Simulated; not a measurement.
# Bi3S: a trial structure relaxed, part 2 of 2

Aim: relax Bi3S from this start, anti-BiF3 (D0_3) type (Fm-3m, No. 225), and see where it ends.

DFT PBE, scalar-relativistic, plane waves, PAW. The steps go on from the part before.

**4. The relaxation**

The input, input.yaml:

```yaml
crystal:
  lattice:
    - [0.0, 3.7903919429, 3.7903919429]
    - [3.7903919429, 0.0, 3.7903919429]
    - [3.7903919429, 3.7903919429, 0.0]
  atoms:
    - { symbol: Bi, position: [0.5, 0.5, 0.5] }
    - { symbol: Bi, position: [0.25, 0.25, 0.25] }
    - { symbol: Bi, position: [0.75, 0.75, 0.75] }
    - { symbol: S, position: [0.0, 0.0, 0.0] }
basis:
  ecutwfc: 420
kpoints:
  mp_grid: { grid: [10, 10, 10] }
hamiltonian:
  xc: pbe
scf:
  occupations: { method: gaussian, width: 0.1 }
output:
  forces: true
  stress: true
  eigenvalues: true
relax:
  adjacent_minimum: "off"
  f_tol: 0.01
  max_steps: 80
  cell: { stress_tol: 0.05 }
```

Launch:

```console
dft run input.yaml --threads 1 --pin off --max-ram 2560MiB --backend cpu --events-out ev --progress --plain --runs-dir out
```

Output:

```text
Warning: RAYON_NUM_THREADS=1 ignored (pool sized by the plan → 1); use --threads N
Engine: dft, x86_64-unknown-linux-gnu
Pseudopotentials: kind: paw
Pseudopotential: Bi, paw, valence charge 15, recommended cutoff 420 eV (normal), Bi.paw
Pseudopotential: S, paw, valence charge 6, recommended cutoff 420 eV (normal), S.paw
Functional definition: PBE
  parameter kappa = 0.804
  parameter beta = 0.06672455060314922
  exchange = pbe_x(kappa = kappa, mu = beta*pi^2/3)
  correlation = pbe_c(beta = beta)
Crystal: 4 atoms, lattice volume = 108.914 Å³
Basis set: ecut = 420 eV, 2109 PW (Γ), exchange–correlation on 72×72×72 points (8 copies of the dense FFT grid, shifted against one another)
Bands: 31, of which v1, the nominal top of the filled ones, is band 26 counted from 1 (25 counted from 0)
Symmetry: 48 space group operations
Space group: Fm-3m (ITA 225), of the structure as read, at distance tolerance 4.8e-5 Å
k-points: 47 of 1000
Non-local potential: Bi, projectors of the file, l = 0: 2, l = 1: 2, l = 2: 2, l = 3: 2
Non-local potential: S, projectors of the file, l = 0: 2, l = 1: 2, l = 2: 2
PAW form: soft (Blöchl's): semilocal exchange-correlation on the pseudo side does not see the compensation charge
PAW one-centre angular grid: Bi, 590 points (default); XC on 64 Gauss nodes
PAW one-centre angular grid: S, 110 points (default); XC on 64 Gauss nodes
Initial density: superposition of atomic densities (neutral atoms: chi_scale 0, normalization atom), corrected by the library's trained network
Initial wavefunctions: pseudopotential atomic-orbital guess
Functional: x = pbe(κ = 0.804, μ = 0.2195149727645171), c = pbe(β = 0.06672455060314922)
SCF iter   1: F=—  HF=-38091.135359 eV  |F-HF|=—  |Δ(HF+E_count)|=         —  Δρ=3.67e-3  dr2=3.93e-2  ethr=1.77e-3  ⟨swp⟩=7.8  Hψ=6750  notcnv=0
preconditioner: auto → Kerker (q_TF=auto, 2.404 Å⁻¹)  [metal: Δε(μ)=0.008 eV  Ē_g=18.153 eV  σ=0.100 eV  W_gap=0.05  n_scr=26 (ndim 8)  ℏωp=25.4 eV  f_vac=0.000  D(μ)=2.92/eV (n_scr^D=14)]
SCF iter   2: F=—  HF=-38091.126751 eV  |F-HF|=—  |Δ(HF+E_count)|=   8.61e-3  Δρ=1.05e-3  dr2=3.28e-3  ethr=7.71e-5  ⟨swp⟩=1.4  Hψ=1861  notcnv=0
SCF iter   3: F=—  HF=-38091.126282 eV  |F-HF|=—  |Δ(HF+E_count)|=   4.70e-4  Δρ=3.85e-4  dr2=2.35e-4  ethr=6.43e-6  ⟨swp⟩=2.0  Hψ=1532  notcnv=0
SCF iter   4: F=—  HF=-38091.126243 eV  |F-HF|=—  |Δ(HF+E_count)|=   3.84e-5  Δρ=1.01e-4  dr2=1.83e-5  ethr=4.61e-7  ⟨swp⟩=2.0  Hψ=1681  notcnv=0
SCF iter   5: F=—  HF=-38091.126204 eV  |F-HF|=—  |Δ(HF+E_count)|=   3.96e-5  Δρ=3.80e-5  dr2=1.76e-6  ethr=3.58e-8  ⟨swp⟩=3.0  Hψ=2689  notcnv=0
SCF iter   6: F=-38091.126204 eV  HF=-38091.126204 eV  |F-HF|=2.74e-9  |Δ(HF+E_count)|=   6.98e-8  Δρ=8.59e-6  dr2=5.54e-8  ethr=1.96e-10  ⟨swp⟩=7.0  Hψ=7977  notcnv=0
SCF 1 converged in 6 iterations: F = -38091.126204 eV  dr2 = 5.54e-8
relax step   1: F+E_penalty+E_count = -38091.12620372 eV  Δ(F+E_penalty+E_count) = +0.000e0 eV  max|allowed force component| = 1.388e-17 eV/Å  Δτ_max = 0.0000 Å  P = +0.582 GPa  Ω = 108.914 Å³  (6 SCF iters, dr2 threshold 1.00e-7 eV, accepted)
Crystal: 4 atoms, lattice volume = 110.520 Å³
Initial density: handed on by an earlier stage of this run
Initial wavefunctions: those handed on with the density
iter 1 solved again at ethr=3.90e-7 eV; its pass at ethr=3.10e-3 eV (dr2=1.99e-4 eV) is discarded
SCF iter   1: F=—  HF=-38091.127329 eV  |F-HF|=—  |Δ(HF+E_count)|=         —  Δρ=2.26e-4  dr2=7.68e-5  ethr=3.90e-7  ⟨swp⟩=3.0  Hψ=8552  notcnv=0
preconditioner: auto → Kerker (q_TF=auto, 2.398 Å⁻¹)  [metal: Δε(μ)=0.015 eV  Ē_g=18.115 eV  σ=0.100 eV  W_gap=0.08  n_scr=26 (ndim 8)  ℏωp=25.2 eV  f_vac=0.000  D(μ)=3.05/eV (n_scr^D=14)]
SCF iter   2: F=—  HF=-38091.127280 eV  |F-HF|=—  |Δ(HF+E_count)|=   4.90e-5  Δρ=1.55e-4  dr2=3.62e-5  ethr=1.51e-7  ⟨swp⟩=1.0  Hψ=1457  notcnv=0
SCF iter   3: F=—  HF=-38091.127278 eV  |F-HF|=—  |Δ(HF+E_count)|=   2.40e-6  Δρ=2.66e-5  dr2=1.03e-6  ethr=7.11e-8  ⟨swp⟩=2.5  Hψ=1896  notcnv=0
SCF iter   4: F=-38091.127278 eV  HF=-38091.127278 eV  |F-HF|=8.44e-9  |Δ(HF+E_count)|=   3.15e-8  Δρ=9.20e-6  dr2=9.28e-8  ethr=7.84e-10  ⟨swp⟩=7.0  Hψ=6661  notcnv=0
SCF 2 converged in 4 iterations: F = -38091.127278 eV  dr2 = 9.28e-8
relax step   2: F+E_penalty+E_count = -38091.12727782 eV  Δ(F+E_penalty+E_count) = -1.074e-3 eV  max|allowed force component| = 1.145e-16 eV/Å  Δτ_max = 0.0000 Å  P = -0.294 GPa  Ω = 110.520 Å³  energy of the carried Pulay correction = -3.077e-4 eV  (4 SCF iters, dr2 threshold 4.00e-7 eV, accepted)
Crystal: 4 atoms, lattice volume = 109.976 Å³
iter 1 solved again at ethr=6.39e-8 eV; its pass at ethr=3.10e-3 eV (dr2=3.26e-5 eV) is discarded
SCF iter   1: F=—  HF=-38091.127937 eV  |F-HF|=—  |Δ(HF+E_count)|=         —  Δρ=7.46e-5  dr2=8.04e-6  ethr=6.39e-8  ⟨swp⟩=3.0  Hψ=7622  notcnv=0
preconditioner: auto → Kerker (q_TF=auto, 2.400 Å⁻¹)  [metal: Δε(μ)=0.018 eV  Ē_g=18.135 eV  σ=0.100 eV  W_gap=0.10  n_scr=26 (ndim 8)  ℏωp=25.3 eV  f_vac=0.000  D(μ)=3.03/eV (n_scr^D=14)]
SCF iter   2: F=—  HF=-38091.127893 eV  |F-HF|=—  |Δ(HF+E_count)|=   4.36e-5  Δρ=5.00e-5  dr2=3.59e-6  ethr=1.58e-8  ⟨swp⟩=1.0  Hψ=1457  notcnv=0
SCF iter   3: F=-38091.127893 eV  HF=-38091.127893 eV  |F-HF|=7.27e-8  |Δ(HF+E_count)|=   3.40e-7  Δρ=9.39e-6  dr2=1.68e-7  ethr=4.24e-10  ⟨swp⟩=5.9  Hψ=7136  notcnv=0
SCF 3 converged in 3 iterations: F = -38091.127893 eV  dr2 = 1.68e-7
relax step   3: F+E_penalty+E_count = -38091.12789271 eV  Δ(F+E_penalty+E_count) = -6.149e-4 eV  max|allowed force component| = 6.129e-17 eV/Å  Δτ_max = 0.0000 Å  P = -0.005 GPa  Ω = 109.976 Å³  energy of the carried Pulay correction = -2.039e-4 eV  (3 SCF iters, dr2 threshold 2.16e-7 eV, accepted)
Initial wavefunctions: pseudopotential atomic-orbital guess (no wavefunctions were taken with the density)
iter 1 solved again at ethr=1.13e-7 eV; its pass at ethr=3.10e-3 eV (dr2=5.78e-5 eV) is discarded
SCF iter   1: F=—  HF=-38091.128088 eV  |F-HF|=—  |Δ(HF+E_count)|=         —  Δρ=5.48e-5  dr2=2.52e-7  ethr=1.13e-7  ⟨swp⟩=3.2  Hψ=11158  notcnv=0
preconditioner: auto → Kerker (q_TF=auto, 2.400 Å⁻¹)  [metal: Δε(μ)=0.018 eV  Ē_g=18.134 eV  σ=0.100 eV  W_gap=0.10  n_scr=26 (ndim 8)  ℏωp=25.3 eV  f_vac=0.000  D(μ)=3.03/eV (n_scr^D=14)]
SCF iter   2: F=—  HF=-38091.128085 eV  |F-HF|=—  |Δ(HF+E_count)|=   3.73e-6  Δρ=2.81e-5  dr2=8.46e-8  ethr=4.95e-10  ⟨swp⟩=2.1  Hψ=1953  notcnv=0
SCF iter   3: F=—  HF=-38091.128091 eV  |F-HF|=—  |Δ(HF+E_count)|=   6.10e-6  Δρ=2.39e-6  dr2=1.34e-8  ethr=1.66e-10  ⟨swp⟩=2.3  Hψ=1909  notcnv=0
SCF iter   4: F=—  HF=-38091.128091 eV  |F-HF|=—  |Δ(HF+E_count)|=   2.42e-8  Δρ=1.91e-6  dr2=9.63e-10  ethr=2.63e-11  ⟨swp⟩=2.7  Hψ=2497  notcnv=0
SCF iter   5: F=-38091.128091 eV  HF=-38091.128091 eV  |F-HF|=1.31e-10  |Δ(HF+E_count)|=   2.51e-8  Δρ=1.76e-7  dr2=2.02e-11  ethr=1.00e-12  ⟨swp⟩=4.3  Hψ=6589  notcnv=0
SCF 4 converged in 5 iterations: F = -38091.128091 eV  dr2 = 2.02e-11
relax step   4: F+E_penalty+E_count = -38091.12809067 eV  Δ(F+E_penalty+E_count) = -1.980e-4 eV  max|allowed force component| = 6.708e-17 eV/Å  Δτ_max = 0.0000 Å  P = -0.006 GPa  Ω = 109.976 Å³  stress off target by 5.88e-3 GPa  SCF on the basis re-selected at this cell (its energy is not comparable with the rows above)  (5 SCF iters)
basis re-selected at this cell: Δ(F+E_penalty+E_count) = -1.980e-4 eV, ΔP = -0.001 GPa vs the last step (what re-selecting the basis moved, of the pressure what is left beyond the Pulay correction that the steps carried, after the strain that the cell walked since its last selection, with what the two solves' SCF thresholds leave and, on support functions, any second-order correction that the steps lacked; it is no measure of the basis error at this ecutwfc). This SCF's stress stands 5.88e-3 GPa from its target on what of the cell is left free (relax.cell.stress_tol is 5.00e-2 GPa) and its largest allowed force component is 6.71e-17 eV/Å (relax.f_tol is 1.00e-2 eV/Å): within both
SCF converged after 5 iterations
Free energy (F): -38091.128091 eV
Harris-Foulkes:  -38091.128091 eV  (|F-HF|=1.31e-10)
Internal energy: -38091.112918 eV  (E = F + TS)
E sigma→0 (E₀):  -38091.120504 eV
Entropy (-TS):   -0.015173 eV (-3.793 meV/atom)
Fermi energy:    11.157839 eV
--- Per-component energies (eV) ---
  E_band       = -246.820722
  E_kinetic    = 1010.173065
  E_local      = -4373.061276  (includes V_loc(G=0)·N_el)
  E_nonlocal   = 1709.845447
  E_hartree    = 1394.514845
  E_xc         = -550.554492
  E_vxc        = -519.557073  (∫ρ·V_xc dr)
  E_paw        = -32589.519947  (= ΣΔE_a)
  E_vpaw       = -863.249071  (= ΣTr[D̂ρ^β])
  E_aug_tail   = -0.001294  (compensation charges beyond the density's cutoff)
  E_ewald      = -4692.509266
  E_smearing   = -0.015173  (= −TS)
  E_closure    = 0.000000  (closes the sum)
  Σ components = -38091.128091   (vs F -38091.128091, Δ=0.00e0)
--- Forces (eV/Å), atoms counted from 1 ---
  atom   1  Bi     0.00000000    -0.00000000     0.00000000
  atom   2  Bi    -0.00000000     0.00000000    -0.00000000
  atom   3  Bi    -0.00000000    -0.00000000     0.00000000
  atom   4  S      0.00000000    -0.00000000    -0.00000000
  max |Σ_I F_I| component: 4.63e-17 eV/Å
--- Stress (GPa, compression-positive) ---
       -0.005876      -0.000000      -0.000000
       -0.000000      -0.005876      -0.000000
       -0.000000      -0.000000      -0.005876
  P = ⅓ Tr σ = -0.0059 GPa (-0.059 kbar)
--- Band table (eV; the first three rows and the last of 47) ---
  k-point 0: bands = ["-12.1837", "-12.1837", "-12.1446", "-12.1446", "-12.1446", "-12.1276", "-12.1276", "-12.1276", "-12.0790", "-12.0790", "-11.6454", "-11.6454", "-11.6454", "-11.6363", "-11.6363", "-2.8311", "0.1871", "1.3246", "2.9147", "8.2861", "8.2861", "8.2861", "8.8168", "8.8168", "8.8168", "9.2654", "9.2654", "9.2654", "15.1249", "15.1249", "15.5922"]
  k-point 1: bands = ["-12.1808", "-12.1808", "-12.1488", "-12.1454", "-12.1454", "-12.1273", "-12.1273", "-12.1226", "-12.0814", "-12.0814", "-11.6466", "-11.6445", "-11.6445", "-11.6368", "-11.6368", "-2.7604", "0.1569", "1.2590", "2.7776", "7.7451", "8.0708", "8.0708", "8.8860", "8.8860", "9.2050", "9.4306", "9.4306", "10.0720", "15.0008", "15.2177", "15.2177"]
  k-point 2: bands = ["-12.1726", "-12.1726", "-12.1532", "-12.1475", "-12.1475", "-12.1268", "-12.1268", "-12.1166", "-12.0885", "-12.0885", "-11.6496", "-11.6430", "-11.6430", "-11.6374", "-11.6374", "-2.5505", "0.0549", "1.0691", "2.4387", "7.4312", "7.8067", "7.8067", "8.6673", "8.6673", "9.9193", "10.0190", "10.0190", "11.4820", "13.7841", "15.0679", "15.0679"]
  k-point 46: bands = ["-12.1616", "-12.1543", "-12.1494", "-12.1456", "-12.1435", "-12.1359", "-12.1338", "-12.1122", "-12.1060", "-12.0954", "-11.6530", "-11.6456", "-11.6435", "-11.6415", "-11.6284", "-0.8754", "-0.1430", "0.1366", "0.1735", "6.8370", "7.0530", "7.9404", "8.1733", "10.8066", "11.0178", "12.1904", "12.6963", "13.0070", "13.7560", "13.8579", "14.2237"]
--- Relaxed structure (3 steps of the walk, 3 accepted, 1 SCFs on fresh bases) ---
  F+E_penalty+E_count = -38091.12809067 eV   max|allowed force component| = 6.708e-17 eV/Å   (the final SCF, on the basis selected at the relaxed cell)
  cell:  # Å, volume = 109.9756 Å³
    - [-2.866146768503769e-34, 3.802671102329936, 3.802671102329936]
    - [3.802671102329936, -1.6559959106910665e-34, 3.802671102329936]
    - [3.802671102329936, 3.802671102329936, 5.732293537007541e-35]
  atoms:
    - { symbol: Bi, position: [0.5, 0.5, 0.5] }
    - { symbol: Bi, position: [0.25, 0.25, 0.25] }
    - { symbol: Bi, position: [0.75, 0.75, 0.75] }
    - { symbol: S, position: [8.577637064379213e-35, -6.615994650504599e-35, -3.8108129186906485e-35] }
```

Run time: 24 s. Hardware: 1 thread of Intel Xeon Platinum 8488C (Sapphire Rapids), shared host; peak memory 0.48 GiB.

The steps of the relaxation:

```
step  energy from step 1 (eV/cell)  largest force component (eV/Å)  pressure (GPa)  volume (Å³)
   1                        0.0000                          0.0000            0.58       108.91
   2                       -0.0011                          0.0000           -0.29       110.52
   3                       -0.0017                          0.0000           -0.01       109.98
   4                       -0.0019                          0.0000           -0.01       109.98
```

Step 1 is the start. Step 4 repeats the geometry before it on a plane-wave basis chosen anew for that cell, so its energy need not be comparable with the rows above.

Lengths and angles in the start's conventional setting:

|  | before | after | change |
| --- | --- | --- | --- |
| a (Å) | 7.581 | 7.605 | +0.3 % |
| b (Å) | 7.581 | 7.605 | +0.3 % |
| c (Å) | 7.581 | 7.605 | +0.3 % |
| volume (Å³/atom) | 27.23 | 27.49 | +1.0 % |
| shortest distance (Å) | 3.283 | 3.293 | +0.3 % |
| space group (0.01 Å) | Fm-3m | Fm-3m | same |

Forces and stress were held to the start's 48 operations: a distortion of lower symmetry was not tested.

**5. Results**

The summary covers parts 1 to 2. Changes of volume or cell count from the first structure of part 1.

Formation energies count from the elements, computed with the same settings in runs not shown here.

| quantity | value |
| --- | --- |
| cell (conventional) | a = 7.605 Å, b = 7.605 Å, c = 7.605 Å, α = 90.00°, β = 90.00°, γ = 90.00° |
| space group | Fm-3m (No. 225) |
| volume | 27.49 Å³/atom |
| gap on the mesh | none (metal) |
| formation energy from the elements | +0.147 eV/atom |

The space group stayed Fm-3m, and from the first guess the volume went from 32.37 to 27.49 Å³/atom. The formation energy of +0.15 eV/atom is positive, so the elements lie lower than this structure; another structure of the compound can lie lower. The runs treat Bi without spin-orbit coupling. Spin polarisation is off in the runs that give these values; a magnetic solution could lie lower.
